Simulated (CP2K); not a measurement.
# Two attempts at GeO (SMILES [O]=[Ge])

Aim: energy and gradient of GeO at GFN2-xTB.

Program for the calculation: CP2K 2026.2.

3 further runs of the same task are left out: 1 that didn't finish, 2 set aside as unsound or not needed.

## (1) The system as given

GeO has 2 atoms, charge 0, and is taken as a singlet. SMILES: `[O]=[Ge]`. Geometry: a GFN2-xTB relaxation, a rough one for these elements and not checked as a minimum.

Bond lengths: O1–Ge2 1.576 Å.

## (2) Try one

The input, molecule.xyz:

```xyz
2

O      0.000000     0.000000     0.000000
Ge     0.000000     0.000000     1.576490
```

The input, job.inp:

```
&GLOBAL
  PROJECT job
  RUN_TYPE ENERGY_FORCE
  PRINT_LEVEL MEDIUM
&END GLOBAL

&FORCE_EVAL
  METHOD QUICKSTEP
  &DFT
    CHARGE 0
    MULTIPLICITY 1
    &QUICKSTEP
      METHOD XTB
      EPS_DEFAULT 1.0E-10
      &XTB
        GFN_TYPE TBLITE
        &TBLITE
          METHOD GFN2
        &END TBLITE
        CHECK_ATOMIC_CHARGES F
      &END XTB
    &END QS
    &POISSON
      PERIODIC NONE
      POISSON_SOLVER ANALYTIC
    &END POISSON
    &SCF
      SCF_GUESS ATOMIC
      EPS_SCF 1.0E-07
      MAX_SCF 150
      ADDED_MOS 4
      &DIAGONALIZATION
        ALGORITHM STANDARD
      &END DIAGONALIZATION
      &MIXING
        METHOD DIRECT_P_MIXING
        ALPHA 0.4
      &END MIXING
      &SMEAR ON
        METHOD FERMI_DIRAC
        ELECTRONIC_TEMPERATURE [K] 300
      &END SMEAR
    &END SCF
    # extra output
    &PRINT
      &MOMENTS
        PERIODIC F
        REFERENCE COM
        MAX_MOMENT 1
      &END MOMENTS
      &MO ON
        ENERGIES T
        OCCUPATION_NUMBERS T
        NDIGITS 6
        &EACH
          QS_SCF 0
        &END EACH
        ADD_LAST NUMERIC
      &END MO
      &HIRSHFELD OFF
      &END HIRSHFELD
    &END PRINT
  &END DFT
  # structure
  &SUBSYS
    # vacuum box
    &CELL
      ABC [angstrom] 16 16 17.6
      PERIODIC NONE
    &END CELL
    &TOPOLOGY
      COORD_FILE_NAME molecule.xyz
      COORD_FILE_FORMAT XYZ
      &CENTER_COORDINATES
      &END CENTER_COORDINATES
    &END TOPOLOGY
  &END SUBSYS
  &PRINT
    &FORCES ON
    &END FORCES
  &END PRINT
&END FORCE_EVAL
```

The run is started by

```bash
OMP_NUM_THREADS=1 cp2k.psmp job.inp > job.out
```

The log of the run:

```text
Possible matches for unknown subsection

 QUICKSTEP

   keyword UKS in section %__ROOT__%FORCE_EVAL%DFT score:  104
   keyword MULTIP in section %__ROOT__%FORCE_EVAL%DFT score:  104
   keyword ROKS in section %__ROOT__%FORCE_EVAL%DFT score:  103
   enum MULLIKEN in section %__ROOT__%FORCE_EVAL%DFT for keyword PLUS_U_METHOD score:  103
   keyword SUBCELLS in section %__ROOT__%FORCE_EVAL%DFT score:  103

 *******************************************************************************
 *   ___                                                                       *
 *  /   \                                                                      *
 * [ABORT]                                                                     *
 *  \___/               unknown subsection QUICKSTEP of section DFT            *
 *    |                                                                        *
 *  O/|                                                                        *
 * /| |                                                                        *
 * / \                                               input/input_parsing.F:192 *
 *******************************************************************************

 ===== Routine Calling Stack =====

            4 section_vals_parse
            3 section_vals_parse
            2 section_vals_parse
            1 read_input

Program received signal SIGABRT: Process abort signal.
```

Wall time 0.24 s (1 thread of Arm Neoverse V2, shared host).

## (3) Diagnosis

The input was rejected.

The telling line is `\___/               unknown subsection QUICKSTEP of section DFT`. What is wrong: unknown section.

## (4) Try two

molecule.xyz is that of step 2.

The input, molecule.inp:

```
&FORCE_EVAL
  METHOD QS
  &DFT
    &QS
      METHOD XTB
      EPS_DEFAULT 1.0E-10
      &XTB
        GFN_TYPE TBLITE
        &TBLITE
          METHOD GFN2
        &END TBLITE
        CHECK_ATOMIC_CHARGES F
      &END XTB
    &END QS
    &POISSON
      PERIODIC NONE
      POISSON_SOLVER ANALYTIC
    &END POISSON
    &SCF
      SCF_GUESS ATOMIC
      EPS_SCF 1.0E-07
      MAX_SCF 150
      ADDED_MOS 4
      &DIAGONALIZATION
        ALGORITHM STANDARD
      &END DIAGONALIZATION
      &MIXING
        METHOD DIRECT_P_MIXING
        ALPHA 0.4
      &END MIXING
      &SMEAR ON
        METHOD FERMI_DIRAC
        ELECTRONIC_TEMPERATURE [K] 300
      &END SMEAR
    &END SCF
    &PRINT
      &MOMENTS
        PERIODIC F
        REFERENCE COM
        MAX_MOMENT 1
      &END MOMENTS
      &MO ON
        ENERGIES T
        OCCUPATION_NUMBERS T
        NDIGITS 6
        &EACH
          QS_SCF 0
        &END EACH
        ADD_LAST NUMERIC
      &END MO
      &HIRSHFELD OFF
      &END HIRSHFELD
    &END PRINT
  &END DFT
  &SUBSYS
    &CELL
      ABC 16 16 17.6
      PERIODIC NONE
    &END CELL
    &TOPOLOGY
      COORD_FILE_NAME molecule.xyz
      COORD_FILE_FORMAT XYZ
      &CENTER_COORDINATES
      &END CENTER_COORDINATES
    &END TOPOLOGY
  &END SUBSYS
  &PRINT
    &FORCES ON
    &END FORCES
  &END PRINT
&END FORCE_EVAL

&GLOBAL
  PROJECT_NAME molecule
  RUN_TYPE ENERGY_FORCE
  PRINT_LEVEL MEDIUM
&END GLOBAL
```

The run is started by

```bash
OMP_NUM_THREADS=1 cp2k.psmp -i molecule.inp > molecule.out 2>&1
```

The log of the run:

```text
CP2K| version string:                                       CP2K version 2026.2
[...]
 GLOBAL| Method name                                                        CP2K
[...]
 GLOBAL| Run type                                                   ENERGY_FORCE
[...]
                             - Atoms:                                          2
[...]
                             - Spherical basis functions:                     13
[...]
 Number of electrons:                                                         10
[...]
  *** SCF run converged in    19 steps ***
[...]
  Fermi energy:                                                -0.28810745507026
[...]
 TB_DIPOLE| Moment [Debye]          0.00000000       0.00000000       3.01912621
 TB_DIPOLE| Derivative [a.u.]       0.00000000       0.00000000       0.00000000
[...]
 ENERGY| Total FORCE_EVAL ( QS ) energy [hartree]             -6.046994160479778
 FORCES| Atomic forces [hartree/bohr]
 FORCES|   Atom     x               y               z               |f|
 FORCES|      1  4.31604988E-17 -1.02491807E-16  6.11989256E-04   6.11989256E-04
 FORCES|      2 -4.31604988E-17  1.02491807E-16 -6.11989256E-04   6.11989256E-04
 FORCES| Sum     0.00000000E+00  0.00000000E+00  0.00000000E+00
 FORCES| Total atomic force                                       0.00000000E+00
[...]
```

Run time: 0.22 s. Hardware: 1 thread of Arm Neoverse V2, shared host.

## (5) Results

Level: GFN2-xTB.

| quantity | value |
| --- | --- |
| total energy | -6.04699 Eh |
| dipole moment (from atomic charges alone) | 3.02 D |
| HOMO energy | -11.69 eV |
| LUMO energy | -6.91 eV |
| HOMO–LUMO gap | 4.78 eV |
| largest force on an atom | 0.031 eV/Å |

In words: The dipole comes from point charges on the atoms alone, without atomic dipoles, so it is partial.
